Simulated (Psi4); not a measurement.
# I2 (SMILES II): M06-L/def2-TZVPP (core potential)

What is the energy change on altering one bond length of I2 at M06-L/def2-TZVPP (core potential)? 

The calculation is run with Psi4 1.11.

2 further runs of the same task are left out: 1 that didn't finish, 1 set aside as unsound or not needed.

## 1. The structure to begin with

I2 has 2 atoms, charge 0, and is taken as a singlet. As SMILES, `II`. The shape is that of a PBE0-D4/def2-TZVP optimisation.

Bond lengths: I1–I2 2.656 Å.

## 2. A single-point energy at M06-L/def2-TZVPP (core potential)

Input file i2.xyz:

```xyz
2
I2
I      0.000000     0.000000     0.004660
I      0.000000     0.000000     2.660350
```

Input file run.py:

```python
import psi4

psi4.set_memory(1600000000)
psi4.set_num_threads(1)
psi4.set_output_file('output.dat', False)

with open('i2.xyz') as f:
    atoms = ''.join(f.readlines()[2:])
mol = psi4.geometry('0 1\n' + atoms + 'symmetry c1\nno_reorient\nno_com')

psi4.set_options({
    'puream': True,
    'e_convergence': 1e-09,
    'd_convergence': 1e-08,
    'scf_type': 'pk',
    'dft_radial_points': 99,
    'dft_spherical_points': 590,
})

result, w = psi4.energy("m06-l/def2-TZVPP", molecule=mol, return_wfn=True)
psi4.oeprop(w, "LOWDIN_CHARGES", "MAYER_INDICES", "QUADRUPOLE", title="M06-L")
print(f'total energy {result:.8f} hartree = {result * 27.211386:.5f} eV')
```

Started as:

```sh
$ python run.py
```

output.dat:

```text
[...]
    !!!  WARNING: ECP capability is in beta. Please check occupations closely.  !!!
[...]
  Running in c1 symmetry.
[...]
  Nuclear repulsion =  124.538540518189222
[...]
  Multiplicity = 1
[...]
  Nalpha       = 25
  Nbeta        = 25
[...]
    Number of basis functions: 100
[...]
   @RKS iter   1:  -595.45382528459686   -4.08633e+00   9.94105e-03 ADIIS/DIIS
[...]
   @RKS iter  10:  -595.77291113378953   -1.70530e-12   6.31829e-09 DIIS
[...]
    Orbital Energies [Eh]
    ---------------------
    Doubly Occupied:
       1A     -6.781498     2A     -6.781491     3A     -4.822656
       4A     -4.822470     5A     -4.804719     6A     -4.804719
       7A     -4.804707     8A     -4.804707     9A     -1.895923
      10A     -1.891279    11A     -1.889964    12A     -1.889964
      13A     -1.888658    14A     -1.888658    15A     -1.875381
      16A     -1.875379    17A     -1.875266    18A     -1.875264
      19A     -0.703815    20A     -0.615315    21A     -0.351867
      22A     -0.287550    23A     -0.287550    24A     -0.225087
      25A     -0.225087
[...]
  @RKS Final Energy:  -595.77291113378953
   => Energetics <=
    Nuclear Repulsion Energy =            124.5385405181892224
    One-Electron Energy =               -1283.8408171313449202
    Two-Electron Energy =                 608.3372124468171478
    DFT Exchange-Correlation Energy =     -44.8078469674509776
    Empirical Dispersion Energy =           0.0000000000000000
    VV10 Nonlocal Energy =                  0.0000000000000000
    Total Energy =                       -595.7729111337895347
[...]
 Multipole Moments:
 ------------------------------------------------------------------------------------
     Multipole            Electronic (a.u.)      Nuclear  (a.u.)        Total (a.u.)
 ------------------------------------------------------------------------------------
 L = 1.  Multiply by 2.5417464519 to convert [e a0] to [Debye]
 Dipole X            :         -0.0000000            0.0000000           -0.0000000
 Dipole Y            :          0.0000000            0.0000000            0.0000000
 Dipole Z            :       -125.9034755          125.9034755            0.0000000
 Magnitude           :                                                    0.0000000
 L = 2.  Multiply by 1.3450342976 to convert [e a0^2] to [Debye ang]
 Quadrupole XX       :        -40.8123614            0.0000000          -40.8123614
 Quadrupole XY       :          0.0000000            0.0000000            0.0000000
[...]
```

On the terminal:

```text
total energy -595.77291113 hartree = -16211.80665 eV
```

It took 11 s on 1 thread of Intel Xeon Platinum 8375C at 2.90GHz (Ice Lake), shared host; peak memory 0.69 GiB.

## 3. The distorted shape at the same level

Input file i2.inp:

```
memory 1600 MB

molecule {
  0 1
  I
  I 1 r2

  r2 = 3.4524
  units angstrom
  symmetry c1
  no_reorient
  no_com
}

set basis def2-TZVPP
set puream true
set e_convergence 1e-09
set d_convergence 1e-08
set scf_type pk
set dft_radial_points 99
set dft_spherical_points 590

e, wfn = energy("m06-l", return_wfn=True)
oeprop(wfn, "LOWDIN_CHARGES", "MULLIKEN_CHARGES", "DIPOLE", title="M06-L")
```

Started as:

```sh
$ psi4 i2.inp i2.out -n 1
```

i2.out, shortened:

```text
[...]
    !!!  WARNING: ECP capability is in beta. Please check occupations closely.  !!!
[...]
  Running in c1 symmetry.
[...]
  Nuclear repulsion =   95.798794076222350
[...]
  Multiplicity = 1
[...]
  Nalpha       = 25
  Nbeta        = 25
[...]
    Number of basis functions: 100
[...]
   @RKS iter   1:  -595.39685299099710   -4.41257e+00   1.01537e-02 ADIIS/DIIS
[...]
   @RKS iter  10:  -595.73181133372475   -2.04636e-12   1.99608e-09 DIIS
[...]
  @RKS Final Energy:  -595.73181133372475
   => Energetics <=
    Nuclear Repulsion Energy =             95.7987940762223502
    One-Electron Energy =               -1226.1781679917835390
    Two-Electron Energy =                 579.3537750442376364
    DFT Exchange-Correlation Energy =     -44.7062124624011048
    Empirical Dispersion Energy =           0.0000000000000000
    VV10 Nonlocal Energy =                  0.0000000000000000
    Total Energy =                       -595.7318113337247496
[...]
 Multipole Moments:
 ------------------------------------------------------------------------------------
     Multipole            Electronic (a.u.)      Nuclear  (a.u.)        Total (a.u.)
 ------------------------------------------------------------------------------------
 L = 1.  Multiply by 2.5417464519 to convert [e a0] to [Debye]
 Dipole X            :         -0.0000000            0.0000000           -0.0000000
 Dipole Y            :          0.0000000            0.0000000            0.0000000
 Dipole Z            :          0.0000072            0.0000000            0.0000072
 Magnitude           :                                                    0.0000072
[...]
  Mulliken Charges: (a.u.)
   Center  Symbol    Alpha    Beta     Spin     Total
       1     I    12.50000 12.50000  0.00000 -0.00000
       2     I    12.50000 12.50000  0.00000  0.00000
   Total alpha = 25.00000, Total beta = 25.00000, Total charge = -0.00000
  Lowdin Charges: (a.u.)
   Center  Symbol    Alpha    Beta     Spin     Total
       1     I    12.50000 12.50000  0.00000 -0.00000
       2     I    12.50000 12.50000  0.00000  0.00000
  Total alpha = 25.00000, Total beta = 25.00000, Total charge = -0.00000
[...]
```

Run time: 11 s. Hardware: 1 thread of Intel Xeon Platinum 8375C at 2.90GHz (Ice Lake), shared host; peak memory 0.66 GiB.

## 4. What came out

Level: M06-L/def2-TZVPP (core potential).

| quantity | value |
| --- | --- |
| first shape: total energy | -595.77291 Eh |
| first shape: dipole moment | 0.00 D |
| first shape: HOMO energy | -6.12 eV |
| first shape: LUMO energy | -3.86 eV |
| first shape: HOMO–LUMO gap | 2.27 eV |
| distorted shape: total energy | -595.73181 Eh |
| distorted shape: dipole moment | 0.00 D |
| distorted shape: HOMO energy | -6.73 eV |
| distorted shape: LUMO energy | -6.28 eV |
| distorted shape: HOMO–LUMO gap | 0.45 eV |
| energy change with the I1–I2 bond stretched from 2.656 to 3.452 Å | 1.118 eV |

With the I1–I2 bond stretched from 2.656 to 3.452 Å the energy rises by 1.12 eV (26 kcal/mol). The first shape isn't relaxed at this level, so the change isn't measured from a minimum.
